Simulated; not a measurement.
# Rb (diamond type): how the settings move a single-point run

Aim: see which settings change the result for Rb (diamond type), by how much, and at what cost.

Program: an electronic-structure code. Level of theory: reference: DFT, PBE, all-electron PAW with datasets made for the crystal, scalar-relativistic. These are calculated values, not measurements.

## (1) Starting point

The structure is cubic, space group Fd-3m (No. 227). The conventional cell has a = 7.979 Å, b = 7.979 Å, c = 7.979 Å, α = 90.00°, β = 90.00°, γ = 90.00°. Around Rb (site symmetry -43m) lie 4 Rb at 3.46 Å.

Structure file:

```cif
data_structure
_symmetry_space_group_name_H-M 'P 1'
_symmetry_Int_Tables_number 1
_cell_length_a 5.6421
_cell_length_b 5.6421
_cell_length_c 5.6421
_cell_angle_alpha 60.000
_cell_angle_beta 60.000
_cell_angle_gamma 60.000
_cell_volume 127.00
loop_
_atom_site_label
_atom_site_type_symbol
_atom_site_fract_x
_atom_site_fract_y
_atom_site_fract_z
_atom_site_occupancy
Rb1 Rb 0.87500 0.87500 0.87500 1
Rb2 Rb 0.12500 0.12500 0.12500 1
```

## (2) Baseline

Contents of input.yaml:

```yaml
crystal:
  lattice:
    - [0.0, 3.989602436, 3.989602436]
    - [3.989602436, 0.0, 3.989602436]
    - [3.989602436, 3.989602436, 0.0]
  atoms:
    - { symbol: Rb, position: [-0.125, -0.125, -0.125] }
    - { symbol: Rb, position: [0.125, 0.125, 0.125] }
kpoints:
  mp_grid: { grid: [7, 7, 7] }
scf:
  occupations: { method: fermi_dirac, width: 0.08 }
hamiltonian:
  xc: pbe
  pseudopotentials: { kind: all_electron, datasets: crystal }
output:
  forces: true
  stress: true
  eigenvalues: true
```

Started as:

```bash
$ dft run input.yaml --threads 1 --pin off --max-ram 2048MiB --backend cpu --events-out ev --progress --plain --runs-dir out
```

From the output:

```text
[...]
Basis set: ecut = 200 eV, 869 PW (Γ), exchange–correlation on 54×54×54 points (8 copies of the dense FFT grid, shifted against one another)
[...]
k-points: 20 of 343
[...]
SCF iter   1: F=—  HF=-162244.070218 eV  |F-HF|=—  |Δ(HF+E_count)|=         —  Δρ=7.25e-3  dr2=2.38e-1  ethr=1.30e-3  ⟨swp⟩=7.2  Hψ=1721  notcnv=0
preconditioner: auto → Kerker (q_TF=auto, 1.970 Å⁻¹)  [metal: Δε(μ)=0.057 eV  Ē_g=2.458 eV  σ=0.080 eV  W_gap=0.17  n_scr=14 (ndim 8)  ℏωp=4.7 eV  f_vac=0.000  D(μ)=2.00/eV (n_scr^D=14)]
SCF iter   2: F=—  HF=-162244.030062 eV  |F-HF|=—  |Δ(HF+E_count)|=   4.02e-2  Δρ=4.88e-3  dr2=1.35e-1  ethr=1.30e-3  ⟨swp⟩=2.1  Hψ=514  notcnv=0
[...]
SCF iter   7: F=—  HF=-162243.988692 eV  |F-HF|=—  |Δ(HF+E_count)|=   2.28e-6  Δρ=8.44e-6  dr2=1.53e-7  ethr=1.16e-8  ⟨swp⟩=3.4  Hψ=505  notcnv=0
SCF iter   8: F=-162243.988692 eV  HF=-162243.988692 eV  |F-HF|=7.04e-9  |Δ(HF+E_count)|=   2.20e-7  Δρ=2.05e-6  dr2=6.67e-9  ethr=8.48e-10  ⟨swp⟩=3.5  Hψ=504  notcnv=0
[...]
SCF converged after 8 iterations
Free energy (F): -162243.988694 eV
[...]
E sigma→0 (E₀):  -162243.967188 eV
[...]
Fermi energy:    4.666321 eV
[...]
  P = ⅓ Tr σ = 2.6495 GPa (26.495 kbar)
[...]
```

Run time: 2.9 s. Hardware: 1 thread of Arm Neoverse V1, shared host; peak memory 0.32 GiB.

## (3) Changing settings: mp_grid.shift [0.5, 0.5, 0.5], occupations.method tetrahedron, width left out

Edit input.yaml of step 2 so:

```diff
@@ -9,5 +9,5 @@
 kpoints:
-  mp_grid: { grid: [7, 7, 7] }
+  mp_grid: { grid: [7, 7, 7], shift: [0.5, 0.5, 0.5] }
 scf:
-  occupations: { method: fermi_dirac, width: 0.08 }
+  occupations: { method: tetrahedron }
 hamiltonian:
```

Started as:

```bash
$ dft run input.yaml --threads 1 --pin off --max-ram 2048MiB --backend cpu --events-out ev --progress --plain --runs-dir out
```

What it wrote, cut to the lines that bear on the results:

```text
Warning: output.forces, output.stress, relax.cell or npt_langevin: where a Kohn–Sham band that disperses or a degenerate level is filled in part under the method tetrahedron, the forces or the stress that this run publishes need not agree with its energy (scf.occupations.method in the [...]
Warning: crystal.symmetry: narrowed to the stabiliser of the k-point mesh — unitary ops 48 → 12; excluded 36 operations that carry a point of the 7×7×7 mesh (shift [0.5, 0.5, 0.5]) off the mesh (the run samples exactly the mesh kpoints.mp_grid names, as under crystal.symmetry.detect: [...]
Pseudopotentials: kind: all_electron
Pseudopotential: Rb, paw, valence charge 9, recommended cutoff 200 eV (normal), Koelling and Harmon's equation, gaussian nucleus
Functional definition: PBE
[...]
davidson cushion auto → on  (no smearing: the cushion is to keep the highest requested band from converging to the state above it; pin scf.eigensolver.cushion to override)
Crystal: 2 atoms, lattice volume = 127.004 Å³
Basis set: ecut = 200 eV, 869 PW (Γ), exchange–correlation on 54×54×54 points (8 copies of the dense FFT grid, shifted against one another)
Bands: 13, of which v1, the nominal top of the filled ones, is band 9 counted from 1 (8 counted from 0)
Symmetry: 12 space group operations
k-points: 44 of 343
[...]
SCF iter   1: F=—  HF=-162244.044936 eV  |F-HF|=—  |Δ(HF+E_count)|=         —  Δρ=7.39e-3  dr2=2.47e-1  ethr=1.35e-3  ⟨swp⟩=5.2  Hψ=4098  notcnv=0
[...]
SCF iter   8: F=-162243.961864 eV  HF=-162243.961864 eV  |F-HF|=6.66e-9  |Δ(HF+E_count)|=   1.03e-6  Δρ=2.04e-6  dr2=6.41e-9  ethr=8.47e-10  ⟨swp⟩=4.0  Hψ=1660  notcnv=0  defer=1
[...]
SCF converged after 8 iterations
Stability not checked: this state was not tested for a lower state beside it, because cold or Methfessel-Paxton smearing, or corrected tetrahedra, fill the levels in a way that the test cannot read (fill_not_monotonic; see scf.lower_state_search)
Free energy (F): -162243.961866 eV
[...]
E sigma→0 (E₀):  -162243.961866 eV
Past the cutoff: the bands carry plane waves up to 1.75 times it, of which those up to 1.5 times it add -0.000225 eV an atom, each by itself; the spheres take 0.000187 eV an atom off the energy for waves past 1.75 times it
By the cutoff:   a pressure is off by up to 0.005 GPa (1.2 times the spheres' own share and the shells' term, over an atom's volume, and 0.004 GPa: a bound that held against runs at twice the plane waves)
Past the cutoffs: a stress includes 0.0002 GPa for waves and charges beyond them, in addition to the slope of what the spheres take
In the spheres:  the bands' charges fall short by 8.5e-7 e at most (sound up to 1e-3)
Fermi energy:    4.654532 eV
[...]
  The terms above E_closure are by the made datasets' own strengths, without shells solved beside the bands.
--- Forces (eV/Å), atoms counted from 1 ---
  atom   1  Rb     0.00279500     0.00279500     0.00279500
  atom   2  Rb    -0.00279500    -0.00279500    -0.00279500
[...]
--- Stress (GPa, compression-positive) ---
        2.544519      -0.000928      -0.000928
       -0.000928       2.544519      -0.000928
       -0.000928      -0.000928       2.544519
  P = ⅓ Tr σ = 2.5445 GPa (25.445 kbar)
--- Band table (eV; the first three rows and the last of 44) ---
  k-point 0: bands = ["-25.0789", "-24.8308", "-9.3667", "-9.3667", "-9.3615", "-8.7822", "-8.7792", "-8.7792", "2.3436", "6.6335", "6.6335"]
[...]
```

Run time: 4.7 s. Hardware: 1 thread of Arm Neoverse V1, shared host; peak memory 0.36 GiB.

Changing the k-point mesh and smearing moves the energy by +2.7 meV/atom (σ→0 values). More than one kind of setting changed, and this run alone doesn't tell their shares apart. Cost: 4.7 s against 2.9 s.

## (4) Side by side

| run | ending | energy change | pressure (GPa) | gap (eV) | force (eV/Å) | cycles | time |
| --- | --- | --- | --- | --- | --- | --- | --- |
| reference | converged | 0 | 2.6 | 0.00 | 0.00 | 8 | 2.9 s |
| 1: mp_grid.shift [0.5, 0.5, 0.5], occupations.method tetrahedron, width left out | converged | +2.7 meV/atom (σ→0) | 2.5 | 0.00 | 0.00 | 8 | 4.7 s |

Residual by cycle in the longest SCF loop of each run; runs are numbered as in the table. The quantity is the density residual dr2, in eV.

| cycle | reference | run 1 |
| --- | --- | --- |
| 1 | 0.238 | 0.247 |
| 2 | 0.135 | 0.141 |
| 3 | 0.018 | 0.019 |
| 4 | 0.00104 | 9.5e-4 |
| 5 | 6.8e-5 | 5.8e-5 |
| 6 | 2.1e-6 | 2.1e-6 |
| 7 | 1.5e-7 | 1.5e-7 |
| 8 | 6.7e-9 | 6.4e-9 |

**Reading.** Changing the k-point mesh and smearing moves the energy by +2.7 meV/atom (σ→0 values). More than one kind of setting changed, and this run alone doesn't tell their shares apart. Cost: 4.7 s against 2.9 s.
